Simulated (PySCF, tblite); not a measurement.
**C₄H₈BrNSi: geometry, infrared bands and NMR shifts**

Wanted: the infrared bands and NMR shifts of C₄H₈BrNSi (`C=C(C)/C=N/[SiH2]Br`), by calculation.

Computed with tblite 0.8.0 and PySCF 2.14.0, with density-fitted response routines of our own, on a single molecule in the gas phase. Atoms are numbered from 0 throughout.

## (1) Starting geometry

15 atoms, charge 0, multiplicity 1; geometry from: force field or distance geometry start.

Bonds of the start (Å): C0–C1 1.33, C1–C2 1.50, C1–C3 1.49, C3–N4 1.30, N4–Si5 1.73, Si5–Br6 2.21, C0–H7 1.09, C0–H8 1.09, C2–H9 1.11, C2–H10 1.09, C2–H11 1.09, C3–H12 1.10, Si5–H13 1.48, Si5–H14 1.48.

## (2) Optimising the geometry with GFN2-xTB

The job: settings as JSON, then the geometry in Å.

```
{"job": {"kind": "relax", "xc": "GFN2-xTB", "basis": "xTB"}, "charge": 0, "multiplicity": 1}
C     -1.865400     1.342600    -0.374900
C     -1.164700     0.243500    -0.132000
C     -1.741800    -1.131000     0.021800
C      0.314200     0.388700     0.015000
N      1.075900    -0.632500     0.275600
Si     2.772700    -0.303900     0.404100
Br     3.590000     0.057100    -1.620700
H     -1.412200     2.330300    -0.469500
H     -2.947700     1.293500    -0.489900
H     -2.842800    -1.114500    -0.105100
H     -1.341000    -1.807000    -0.737400
H     -1.543800    -1.541000     1.013100
H      0.693800     1.416100    -0.084200
H      2.957400     0.918500     1.225100
H      3.451000    -1.452600     1.037100
```

On the command line:

```
OMP_NUM_THREADS=1 python probes_run.py task.json out
```

The driver reads the jobs from task.json and runs them one after another.

What it wrote:

```text
step      E/eV     max force
  0    -582.17402    2.244
  1    -582.25640    1.566
  2    -582.29283    0.435
  3    -582.30882    0.262
  4    -582.31948    0.307
  5    -582.32799    0.337
  6    -582.33874    0.280
  7    -582.34584    0.216
  8    -582.35084    0.203
  9    -582.35518    0.232
 10    -582.36046    0.323
 11    -582.36757    0.329
 12    -582.37565    0.308
 13    -582.38342    0.296
 14    -582.39039    0.185
 15    -582.39606    0.191
 16    -582.40021    0.171
 17    -582.40383    0.191
 18    -582.40721    0.146
 19    -582.41079    0.198
 20    -582.41526    0.213
 21    -582.42012    0.217
 22    -582.42448    0.236
 23    -582.42823    0.176
 24    -582.43154    0.133
 25    -582.43469    0.217
 26    -582.43827    0.241
 27    -582.44172    0.162
 28    -582.44443    0.158
 29    -582.44681    0.130
 30    -582.44928    0.162
 31    -582.45225    0.177
 32    -582.45564    0.139
 33    -582.45836    0.131
 34    -582.46003    0.118
 35    -582.46125    0.112
 36    -582.46233    0.089
 37    -582.46346    0.079
 38    -582.46470    0.070
 39    -582.46548    0.065
 40    -582.46612    0.073
 41    -582.46672    0.083
 42    -582.46739    0.085
 43    -582.46810    0.068
 44    -582.46872    0.075
 45    -582.46922    0.071
 46    -582.46968    0.047
 47    -582.47012    0.050
 48    -582.47052    0.047
 49    -582.47091    0.049
 50    -582.47129    0.049
 51    -582.47167    0.049
 52    -582.47203    0.043
 53    -582.47237    0.041
 54    -582.47277    0.053
 55    -582.47344    0.065
 56    -582.47447    0.095
 57    -582.47575    0.112
 58    -582.47725    0.104
 59    -582.47928    0.111
 60    -582.48246    0.135
 61    -582.48742    0.175
 62    -582.49207    0.165
 63    -582.48770    0.262
 64    -582.49614    0.128
 65    -582.49748    0.093
 66    -582.50000    0.092
 67    -582.50082    0.088
 68    -582.50255    0.100
 69    -582.50360    0.088
 70    -582.50514    0.098
 71    -582.50640    0.095
 72    -582.50750    0.069
 73    -582.50824    0.063
 74    -582.50881    0.057
 75    -582.50926    0.059
 76    -582.50965    0.044
 77    -582.50998    0.041
 78    -582.51028    0.036
 79    -582.51055    0.031
 80    -582.51080    0.037
 81    -582.51107    0.046
 82    -582.51144    0.048
 83    -582.51204    0.070
 84    -582.51273    0.092
 85    -582.51337    0.099
 86    -582.51378    0.081
 87    -582.51429    0.055
 88    -582.51474    0.045
 89    -582.51520    0.052
 90    -582.51568    0.061
 91    -582.51631    0.062
 92    -582.51707    0.066
 93    -582.51808    0.079
 94    -582.51907    0.084
 95    -582.51993    0.087
 96    -582.52067    0.091
 97    -582.52155    0.085
 98    -582.52268    0.067
 99    -582.52339    0.051
100    -582.52388    0.038
101    -582.52411    0.031
102    -582.52426    0.022
103    -582.52435    0.018
104    -582.52439    0.017
105    -582.52443    0.017
106    -582.52450    0.019
107    -582.52461    0.023
108    -582.52473    0.022
109    -582.52478    0.012
110    -582.52480    0.009
```

Relaxation path: (not every step is listed)

```csv
step,energy from step 0 (eV),largest force (eV/Å)
0,0.0000,2.2439
1,-0.0824,1.5665
2,-0.1188,0.4350
3,-0.1348,0.2624
4,-0.1455,0.3072
5,-0.1540,0.3365
6,-0.1647,0.2801
7,-0.1718,0.2160
8,-0.1768,0.2033
17,-0.2298,0.1905
26,-0.2642,0.2408
35,-0.2872,0.1123
44,-0.2947,0.0752
53,-0.2983,0.0410
62,-0.3180,0.1653
71,-0.3324,0.0950
80,-0.3368,0.0374
89,-0.3412,0.0519
98,-0.3487,0.0669
105,-0.3504,0.0168
106,-0.3505,0.0191
107,-0.3506,0.0226
108,-0.3507,0.0224
109,-0.3508,0.0122
110,-0.3508,0.0095
```

Close pairs (by a distance rule), those that changed most:

```csv
bond,before (Å),after (Å),change (Å)
C3–N4,1.300,1.259,-0.041
C1–C3,1.493,1.456,-0.038
N4–Si5,1.733,1.700,-0.033
Si5–H13,1.484,1.458,-0.026
Si5–H14,1.477,1.451,-0.026
C2–H9,1.108,1.086,-0.022
C0–H7,1.091,1.078,-0.013
C0–H8,1.089,1.077,-0.013
```

The next job starts from the end point, and lists it.

## (3) Infrared spectrum with GFN2-xTB

The job: settings as JSON, then the geometry in Å.

```
{"job": {"kind": "ir", "xc": "GFN2-xTB", "basis": "xTB"}, "charge": 0, "multiplicity": 1}
C     -2.105824     1.313548    -0.150212
C     -1.192290     0.342811    -0.088817
C     -1.509674    -1.106167    -0.270709
C      0.200826     0.681498     0.162450
N      1.095490    -0.203241     0.208689
Si     2.779204    -0.262320     0.436234
Br     3.460207    -1.362027    -1.369487
H     -1.843498     2.349595    -0.012111
H     -3.144573     1.103165    -0.339270
H     -2.537905    -1.245733    -0.590916
H     -0.835999    -1.539713    -1.006637
H     -1.350787    -1.637891     0.666313
H      0.411633     1.750218     0.299806
H      3.576097     0.958108     0.456201
H      2.992679    -1.133862     1.576555
```

What it wrote:

```text
mode    cm-1     km/mol
  1      34.0      1.85
  2      49.8      3.68
  3      92.9      0.83
  4     117.5      2.98
  5     139.8      1.05
  6     216.6     18.33
  7     258.5      0.50
  8     392.3      7.95
  9     419.4     20.06
 10     458.8      4.93
 11     499.6      8.04
 12     515.4    120.97
 13     589.9      5.52
 14     653.0      2.22
 15     733.2    504.89
 16     779.7    228.91
 17     862.0    117.45
 18     890.5      0.21
 19     906.2     28.94
 20     917.2     81.39
 21     970.1     17.21
 22    1030.7     21.35
 23    1038.3      4.10
 24    1302.9      7.80
 25    1332.0      6.40
 26    1394.3      8.82
 27    1415.3      7.21
 28    1458.6      6.37
 29    1471.8      6.14
 30    1663.0    107.06
 31    1729.8    321.30
 32    2296.3    285.32
 33    2367.5    200.06
 34    2836.7     85.78
 35    3017.6     11.68
 36    3040.4      7.41
 37    3057.3     25.35
 38    3101.3     10.87
 39    3132.8     24.80
```

The strongest bands and the atoms that carry them (share of the mass-weighted mode):

```csv
cm⁻¹,km/mol,atoms
515,121.0,"H14 38 %, H13 30 %, Si5 18 %"
733,504.9,"H13 47 %, H14 42 %"
780,228.9,"H13 50 %, H14 45 %"
862,117.5,"C3 32 %, C2 19 %, N4 19 %"
1663,107.1,"C1 49 %, C0 33 %"
1730,321.3,"N4 46 %, C3 43 %"
2296,285.3,H13 94 %
2368,200.1,H14 95 %
```

## (4) NMR shieldings: PBE0/pcSseg-1

Same as in step 3 but for these lines:

```diff
@@ -1,2 +1,2 @@
-{"job": {"kind": "ir", "xc": "GFN2-xTB", "basis": "xTB"}, "charge": 0, "multiplicity": 1}
+{"job": {"kind": "nmr", "xc": "PBE0", "basis": "pcSseg-1"}, "charge": 0, "multiplicity": 1}
 C     -2.105824     1.313548    -0.150212
```

With the program's defaults for keys left out, this is: GIAO PBE0/pcSseg-1 NMR shielding, non-relativistic, gas phase.

What it wrote:

```text
coarse grid: 59360 points
cycle   1  E = -3074.6180994033  dE = -4.062e-01  |g| = 8.106e-01  |ddm| = 3.694e+00
cycle   2  E = -3074.5604413959  dE =  5.766e-02  |g| = 7.682e-01  |ddm| = 1.298e+00
cycle   3  E = -3074.6520913299  dE = -9.165e-02  |g| = 3.613e-01  |ddm| = 1.111e+00
cycle   4  E = -3074.6790279775  dE = -2.694e-02  |g| = 7.420e-02  |ddm| = 3.599e-01
cycle   5  E = -3074.6803775809  dE = -1.350e-03  |g| = 2.030e-02  |ddm| = 9.264e-02
cycle   6  E = -3074.6804719489  dE = -9.437e-05  |g| = 6.960e-03  |ddm| = 2.219e-02
cycle   7  E = -3074.6804829402  dE = -1.099e-05  |g| = 1.973e-03  |ddm| = 7.239e-03
cycle   8  E = -3074.6804838087  dE = -8.685e-07  |g| = 3.741e-04  |ddm| = 1.944e-03
final grid: 123800 points
cycle   9  E = -3074.6805205593  dE = -3.545e-09  |g| = 5.259e-04  |ddm| = 1.452e-03
cycle  10  E = -3074.6805204453  dE =  1.140e-07  |g| = 8.721e-04  |ddm| = 1.285e-03
cycle  11  E = -3074.6805206090  dE = -1.637e-07  |g| = 1.482e-04  |ddm| = 8.877e-04
cycle  12  E = -3074.6805206133  dE = -4.376e-09  |g| = 1.135e-05  |ddm| = 1.481e-04
cycle  13  E = -3074.6805206133  dE = -7.276e-12  |g| = 5.811e-06  |ddm| = 1.444e-05
converged SCF energy = -3074.6805206133

GIAO shielding tensors (ppm)
atom      isotropic    diamagn.    paramagn.     s11        s22        s33       span
  0 C       48.324     252.030    -203.707    -64.601     56.282    153.291    217.892
  1 C       30.445     262.937    -232.492    -83.547     20.728    154.155    237.702
  2 C      166.751     245.083     -78.331    158.382    160.439    181.433     23.052
  3 C        9.442     250.839    -241.397    -71.342     -9.747    109.414    180.756
  4 N     -109.769     330.582    -440.350   -463.719   -110.525    244.938    708.658
  5 Si     373.153     878.646    -505.493    336.406    371.257    411.797     75.390
  6 Br    2652.666    3125.506    -472.840   2315.273   2772.193   2870.533    555.259
  7 H       25.788      31.261      -5.473     22.163     25.369     29.833      7.670
  8 H       25.265      29.903      -4.638     21.905     24.642     29.248      7.342
  9 H       30.003      29.366       0.637     25.763     29.000     35.246      9.482
 10 H       29.218      29.824      -0.606     24.023     29.071     34.558     10.535
 11 H       29.661      29.309       0.351     25.805     28.096     35.081      9.277
 12 H       22.946      32.135      -9.189     20.557     22.336     25.945      5.388
 13 H       25.627      27.521      -1.894     21.197     23.860     31.826     10.629
 14 H       25.790      28.212      -2.422     22.288     23.576     31.507      9.219
```

It took 69 s on 1 thread of Arm Neoverse N1, shared host; peak memory 0.78 GiB.

The references, computed at this level on geometries of the same kind, shield at (ppm): 1H TMS 31.72, 13C TMS 186.9, 29Si TMS 349.2, 15N NH3 267.7, 79Br HBr 2622. Their shielding less the atom's gives the shift. The references are single molecules in the gas phase, so shifts against H2O, NH3, PH3, H3PO4 or CFCl3 are not on the usual liquid scales and can be off by tens of ppm. Atoms listed in one row are averaged.

```csv
atoms,environment,σ (ppm),δ (ppm),δ scaled to CDCl3
C3,C=N carbon,9.4,177.5,171.3
C1,fully substituted alkene carbon,30.4,156.5,150.8
C0,terminal =CH2 carbon,48.3,138.6,133.4
C2,allylic methyl carbon,166.8,20.2,17.8
H12,hydrogen on a C=N carbon,22.95,8.77,8.37
H8,hydrogen on a terminal =CH2 carbon,25.26,6.45,6.19
"H13, H14","hydrogen on a silicon bonded to Br, N",25.71,6.01,–
H7,hydrogen on a terminal =CH2 carbon,25.79,5.93,5.70
"H9, H10, H11",hydrogen on an allylic methyl carbon,29.63,2.09,2.08
N4,imine nitrogen,-109.8,377.5,–
Si5,"silicon bonded to Br, N, 2 H",373.2,-24.0,–
Br6,bromine bonded to Si,2653,-31,–
```

The scaled column applies a straight-line fit of computed shieldings to shifts measured in CDCl3, with any fitted terms for Cl, Br or S neighbours (root-mean-square error 0.16 ppm for H, 1.9 ppm for C).

Charges from the same density, by scheme (e):

```csv
atoms,Mulliken,IAO,Hirshfeld,ESP fit
C0,-0.03,-0.29,-0.08,-0.51
C1,-0.48,0.01,0.01,0.08
C2,-0.11,-0.43,-0.12,-0.35
C3,0.26,0.07,0.07,0.35
N4,-0.57,-0.57,-0.23,-0.40
Si5,0.80,0.86,0.35,0.23
Br6,-0.38,-0.28,-0.14,-0.17
```

Mayer bond orders: C0–C1 1.88, C1–C2 1.06, C1–C3 1.03, C3–N4 1.84, N4–Si5 1.03, Si5–Br6 0.92.

Orbitals, density, ELF and potential are computed afterwards from the orbital file.

Frontier orbitals at PBE0/pcSseg-1, with the share of their density that lies nearest to each atom:

```csv
orbital,energy (eV),lies on
HOMO,-7.34,N4 62 %; H12 11 %; H13 7 %
LUMO,-1.87,"C0, C3 about 22 % each; N4 21 %; C1 9 %"
```

ELF in a plane through or near 11 of the atoms.

Values, 10 rows by 14 columns:
```
0.00 0.00 0.00 0.00 0.00 0.00 0.00 0.00 0.00 0.00 0.00 0.00 0.00 0.00
0.00 0.00 0.00 0.00 0.00 0.00 0.00 0.00 0.00 0.03 0.00 0.00 0.00 0.00
0.00 0.00 0.28 0.83 0.16 0.00 0.81 0.67 0.09 0.99 0.85 0.01 0.00 0.00
0.00 0.06 0.99 1.00 0.75 0.01 0.94 0.96 0.08 0.99 0.65 0.19 0.00 0.00
0.00 0.01 0.43 0.62 0.10 0.74 0.69 0.41 0.50 0.39 0.98 1.00 0.09 0.00
0.00 0.03 0.16 0.16 0.09 0.80 0.77 0.24 0.58 0.35 0.11 0.55 0.00 0.00
0.00 0.13 0.35 0.45 0.19 0.47 0.69 0.35 0.34 0.89 0.93 0.02 0.00 0.00
0.00 0.03 0.37 0.43 0.14 0.00 0.00 0.74 0.62 0.88 0.99 0.10 0.00 0.00
0.00 0.00 0.01 0.02 0.00 0.00 0.00 0.03 0.03 0.03 0.02 0.00 0.00 0.00
0.00 0.00 0.00 0.00 0.00 0.00 0.00 0.00 0.00 0.00 0.00 0.00 0.00 0.00
```
The map spans 12.2 Å across and 9.3 Å up, centred on the molecule. Atoms in the plane (x, y in Å): C0 (2.3, 1.0), C1 (1.2, 0.2), C2 (1.4, -1.3), C3 (-0.1, 0.7), N4 (-1.1, 0.0), Si5 (-2.8, 0.2), H7 (2.1, 2.1), H8 (3.3, 0.6), H9 (2.4, -1.6), H12 (-0.2, 1.8), H13 (-3.4, 1.5).

log10 of the density (e/Å³) in the same plane.

Ten even steps from ' ' (-4.0) to '@' (1.6):
```
                                                        
                                                        
          ......      ............::::::....            
      ....::::::::....::::----::::--==----::..          
    ..::::--------::::--======--====++++==--::          
  ..::--==++++++==----==++**++==++**##**++==--::        
  ..::--==******++====++**##**++++**####**++==::..      
  ..::--++**##****++++++**####****##%%@@##**++--::      
  ..::--++****##******####%%########%%%%####**==::..    
  ..::--==**##@@%%**##%%########@@####******++==::..    
  ::--====****##****##%%##****######**++++++==--..      
  ::--==++++**********##**++++**####**++====--::..      
  ::--==++++++++++++++++++++**##%%%%##**++==--..        
  ::--====++++++============**##########**==--..        
  ..::--==========--::::--==++**********++==::          
    ..::--------::::....::--============--::..          
      ....::::::....    ..::::--------::::..            
                            ....::::......              
                                                        
                                                        
```
The map spans 12.2 Å across and 9.3 Å up, centred on the molecule. Atoms in the plane (x, y in Å): C0 (2.3, 1.0), C1 (1.2, 0.2), C2 (1.4, -1.3), C3 (-0.1, 0.7), N4 (-1.1, 0.0), Si5 (-2.8, 0.2), H7 (2.1, 2.1), H8 (3.3, 0.6), H9 (2.4, -1.6), H12 (-0.2, 1.8), H13 (-3.4, 1.5).

On the surface of density 0.002 e/bohr³ the electrostatic potential runs from -1.09 V near N4 to 1.31 V near H13.

## (5) What came out

| quantity | value |
| --- | --- |
| strongest single infrared mode (GFN2-xTB) | 733 cm⁻¹, 505 km/mol |
| zero-point energy (GFN2-xTB) | 67.5 kcal/mol |
| 13C shifts against TMS (PBE0/pcSseg-1) | 177.5, 156.5, 138.6, 20.2 ppm |
| 1H shifts against TMS (PBE0/pcSseg-1, means over atoms taken as alike) | 8.77, 6.45, 6.01, 5.93, 2.09 ppm |
| 15N shifts against NH3 (PBE0/pcSseg-1) | 377.5 ppm |
| 29Si shifts against TMS (PBE0/pcSseg-1) | -24.0 ppm |
| 79Br shifts against HBr (PBE0/pcSseg-1) | -31 ppm |
| surface potential, least and greatest | -1.09 V and 1.31 V |

**Reading.** The optimisation took 110 steps and gained 0.351 eV; among the close pairs (by a distance rule), C3–N4 changed most, from 1.300 to 1.259 Å. All 39 modes are real, so the xTB geometry is a minimum. The strongest single mode, at 733 cm⁻¹, moves mainly H13 and H14. GFN2-xTB is a fitted tight-binding method: band positions and strengths are rough. Its intensities can rank the bands wrongly. At PBE0/pcSseg-1: Shielding is most anisotropic at N4 (span 709 ppm, paramagnetic term -440 ppm). By nearest atom (PBE0/pcSseg-1), the HOMO sits on N4 62 %; H12 11 % and the LUMO on C0, C3 about 22 % each; N4 21 %. Spin-orbit coupling is left out, which matters for shieldings and couplings at and beside the heavy atoms.
